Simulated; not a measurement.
# F4Ge: molecular dynamics, part 2 of 2

The plan is to follow the molecule's vibrations and see whether its bonds hold. The start is relaxed first. Runs: 100 steps of 1 fs under a Langevin thermostat at 3000 K; 100 steps of 2 fs under a Nosé-Hoover thermostat at 50 K; 40 steps of 6 fs at constant energy, with velocities drawn for 700 K. SMILES of the start: [F][Ge]([F])([F])[F].

RKS PBE-D4/def2-SVP.

## 11. Run 3

40 steps of 6 fs at constant energy, with velocities drawn for 700 K, starting from the last frame of an earlier run, with new velocities.

File input.yaml:

```yaml
crystal:
  periodic: [false, false, false]
  atoms:
    - { symbol: Ge, position_ang: [0.002028, 0.002349, -0.001157] }
    - { symbol: F, position_ang: [0.010831, -0.004781, 1.732059] }
    - { symbol: F, position_ang: [1.615162, -0.001003, -0.564061] }
    - { symbol: F, position_ang: [-0.816094, 1.407923, -0.583111] }
    - { symbol: F, position_ang: [-0.815162, -1.41112, -0.57766] }
basis:
  gaussian: { orbitals: def2-SVP }
hamiltonian:
  xc: pbe
  dispersion: d4
md:
  timestep: 6.0
  n_steps: 40
  ensemble: nve
  temperature: 700.0
  initial_velocities: maxwell_boltzmann
  seed: 761031
```

The run is started by

```sh
dft run input.yaml --threads 1 --pin off --max-ram 2048MiB --backend cpu --events-out ev --progress --plain --runs-dir out
```

The log of the run, cut to the lines that bear on the results:

```text
Warning: RAYON_NUM_THREADS=1 ignored (pool sized by the plan → 1); use --threads N
[...]
Functional definition: PBE
[...]
943 factors; their error is unknown
[...]
mean field -67354.94615462 eV, -2475.2486163598 hartree, gradient 3.2e-5 eV, S^2 0.000000; 0 other end points of the search recorded, 0 dependent functions left out
[...]
reference -67354.94618207 eV, -2475.2486173687 hartree; 34, 34 occupied and 54, 54 virtual orbitals, 943 factors
md step     0: t =     0.00 fs  T =   700.0 K  F+E_penalty+E_count = -67355.03125466 eV  E_kin = 0.271446 eV  conserved = -67354.75980866 eV  (23 SCF iters)
[...]
md step    10: t =    60.00 fs  T =   485.6 K  F+E_penalty+E_count = -67354.93978769 eV  E_kin = 0.188292 eV  conserved = -67354.75149591 eV  (25 SCF iters, 3 dispersion substeps)
[...]
md step    39: t =   234.00 fs  T =   197.9 K  F+E_penalty+E_count = -67354.82984366 eV  E_kin = 0.076728 eV  conserved = -67354.75311594 eV  (25 SCF iters, 3 dispersion substeps)
[...]
md step    40: t =   240.00 fs  T =   278.2 K  F+E_penalty+E_count = -67354.85831108 eV  E_kin = 0.107893 eV  conserved = -67354.75041803 eV  (25 SCF iters, 3 dispersion substeps)
Total energy: -67354.85833821 eV, -2475.2453891663 hartree
Atom 0 at    -0.000255     0.013541    -0.043728 Å, force     1.016286     0.087128    -0.582931 eV/Å
Atom 1 at    -0.058139    -0.053806     1.637524 Å, force     0.226117     0.234203     1.468630 eV/Å
Atom 2 at     1.674635    -0.013287    -0.590491 Å, force    -1.205369     0.087166     0.166154 eV/Å
Atom 3 at    -0.809484     1.473394    -0.483739 Å, force     0.133258    -0.281058    -0.317329 eV/Å
Atom 4 at    -0.803549    -1.458068    -0.393322 Å, force    -0.170292    -0.127440    -0.734525 eV/Å
Dipole moment:    -0.011276     0.043479    -0.133502 e Å
```

Wall time 43 s (1 thread of Intel Xeon 6975P-C (Granite Rapids), shared host); peak memory 0.13 GiB.

## 12. The trajectory

The trajectory, every 3 steps (energies from step 0):

```
time (fs)  T (K)  potential energy change (meV/atom)  total energy change (meV/atom)
      0.0    700                                 0.0                            0.00
     18.0    370                                27.0                            1.37
     36.0     88                                50.1                            2.64
     54.0    413                                23.9                            1.67
     72.0    523                                15.1                            1.37
     90.0    234                                38.7                            2.59
    108.0    244                                37.3                            1.96
    126.0    549                                11.8                            0.14
    144.0    446                                20.2                            0.46
    162.0    148                                45.6                            2.78
    180.0    310                                33.9                            3.63
    198.0    495                                18.2                            2.31
    216.0    311                                31.1                            0.87
    234.0    198                                40.3                            1.34
    240.0    278                                34.6                            1.88
```

time (fs), T (K) and a bar:
```
      0.0        700 ##############################
     12.0        384 ##############
     18.0        370 ##############
     30.0        101 
     42.0        248 ########
     54.0        413 ################
     60.0        486 ###################
     72.0        523 #####################
     84.0        369 ##############
     96.0        219 ######
    102.0        256 ########
    114.0        270 #########
    126.0        549 #######################
    138.0        396 ###############
    144.0        446 #################
    156.0        133 ##
    168.0        321 ###########
    180.0        310 ###########
    186.0        555 #######################
    198.0        495 ####################
    210.0        420 ################
    222.0        110 #
    228.0         95 
    240.0        278 #########
```

## 13. Positions and forces

Positions (Å) and forces (eV/Å):

```xyz
5
time_fs=30.0 T=101 dE=0.2462
Ge   -0.020   -0.022    0.068    1.372    0.783   -2.806
F    -0.033   -0.007    1.737   -0.002   -0.043    1.627
F     1.535    0.090   -0.721   -0.133   -0.417    0.801
F    -0.662    1.390   -0.659   -0.737    0.379    0.310
F    -0.761   -1.390   -0.613   -0.500   -0.702    0.067
5
time_fs=60.0 T=486 dE=0.0915
Ge    0.002   -0.003    0.009   -0.011    0.102    0.327
F    -0.065   -0.025    1.778    0.194    0.068   -1.416
F     1.611    0.035   -0.672   -0.649   -0.122    0.531
F    -0.754    1.453   -0.592    0.175   -0.710    0.351
F    -0.797   -1.452   -0.546    0.290    0.663    0.207
5
time_fs=90.0 T=234 dE=0.1935
Ge    0.024    0.024   -0.065   -1.646   -0.628    2.172
F    -0.024   -0.017    1.665    0.177    0.148   -0.069
F     1.633   -0.067   -0.493    1.653    0.143   -0.873
F    -0.884    1.409   -0.456   -0.072    0.530   -0.633
F    -0.813   -1.415   -0.466   -0.112   -0.193   -0.597
5
time_fs=120.0 T=414 dE=0.1206
Ge   -0.001    0.010   -0.022    0.643   -0.009   -1.143
F     0.075    0.043    1.661   -0.105   -0.023    1.297
F     1.700   -0.089   -0.479   -1.232    0.256   -0.078
F    -0.934    1.395   -0.506    0.542   -0.377   -0.078
F    -0.837   -1.389   -0.590    0.153    0.154    0.002
5
time_fs=150.0 T=331 dE=0.1487
Ge   -0.021   -0.020    0.051    1.039    0.435   -1.225
F     0.118    0.085    1.775   -0.301   -0.236   -0.443
F     1.614   -0.017   -0.602   -0.890   -0.045    0.556
F    -0.832    1.348   -0.635    0.093   -0.084    0.465
F    -0.819   -1.341   -0.731    0.058   -0.070    0.647
5
time_fs=180.0 T=310 dE=0.1695
Ge   -0.002   -0.015    0.030   -1.206   -0.210    1.435
F     0.041    0.035    1.774   -0.086   -0.144   -0.786
F     1.516    0.033   -0.632    2.402   -0.131   -0.644
F    -0.744    1.354   -0.620   -0.786    1.065   -0.150
F    -0.803   -1.365   -0.634   -0.323   -0.580    0.145
5
time_fs=210.0 T=420 dE=0.1131
Ge    0.009    0.010   -0.033   -0.126   -0.176    0.278
F    -0.066   -0.064    1.693    0.280    0.267   -0.148
F     1.656    0.018   -0.623   -0.879   -0.022    0.227
F    -0.796    1.480   -0.526    0.366   -0.778    0.015
F    -0.828   -1.473   -0.416    0.359    0.709   -0.372
5
time_fs=240.0 T=278 dE=0.1729
Ge    0.000    0.013   -0.044    1.016    0.087   -0.583
F    -0.058   -0.054    1.637    0.226    0.234    1.469
F     1.675   -0.013   -0.591   -1.205    0.087    0.166
F    -0.809    1.473   -0.484    0.133   -0.281   -0.317
F    -0.803   -1.458   -0.393   -0.170   -0.127   -0.735
```

On run 3: The temperature starts at 700 K and averages 350 K in the second half, where it ranges from 95 to 650 K. The total energy strays from its start by at most 3.63 meV/atom, 13 % of the mean kinetic energy, which is poor: the step of 6 fs is too long for the fastest motion. No bond forms or breaks.

## 14. What came out

This closing draws on all 2 parts.

```
                                     quantity                                     value
                      relaxation of the start                   3 moves, 0.115 eV lower
                                run 1: length                         100 steps of 1 fs
      run 1: temperature, first and last step                           2400 and 4459 K
              run 1: temperature, second half          mean 2646 K, from 1291 to 4805 K
         run 1: potential energy, second half  +175 meV/atom from this run's first step
                run 1: bonds formed or broken                                         0
                                run 2: length                         100 steps of 2 fs
      run 2: temperature, first and last step                               50 and 89 K
              run 2: temperature, second half                mean 46 K, from 4 to 106 K
         run 2: potential energy, second half    +3 meV/atom from this run's first step
run 2: largest change of the conserved energy                             0.08 meV/atom
                run 2: bonds formed or broken                                         0
                                run 3: length                          40 steps of 6 fs
      run 3: temperature, first and last step                             700 and 278 K
              run 3: temperature, second half              mean 350 K, from 95 to 650 K
         run 3: potential energy, second half   +29 meV/atom from this run's first step
    run 3: largest change of the total energy                             3.63 meV/atom
                run 3: bonds formed or broken                                         0
```

Mean temperatures of the second halves: 2646 K, 46 K, 350 K. No bond formed or broke in any run. A run of 240 fs with 5 atoms shows the motion but fixes no equilibrium value.
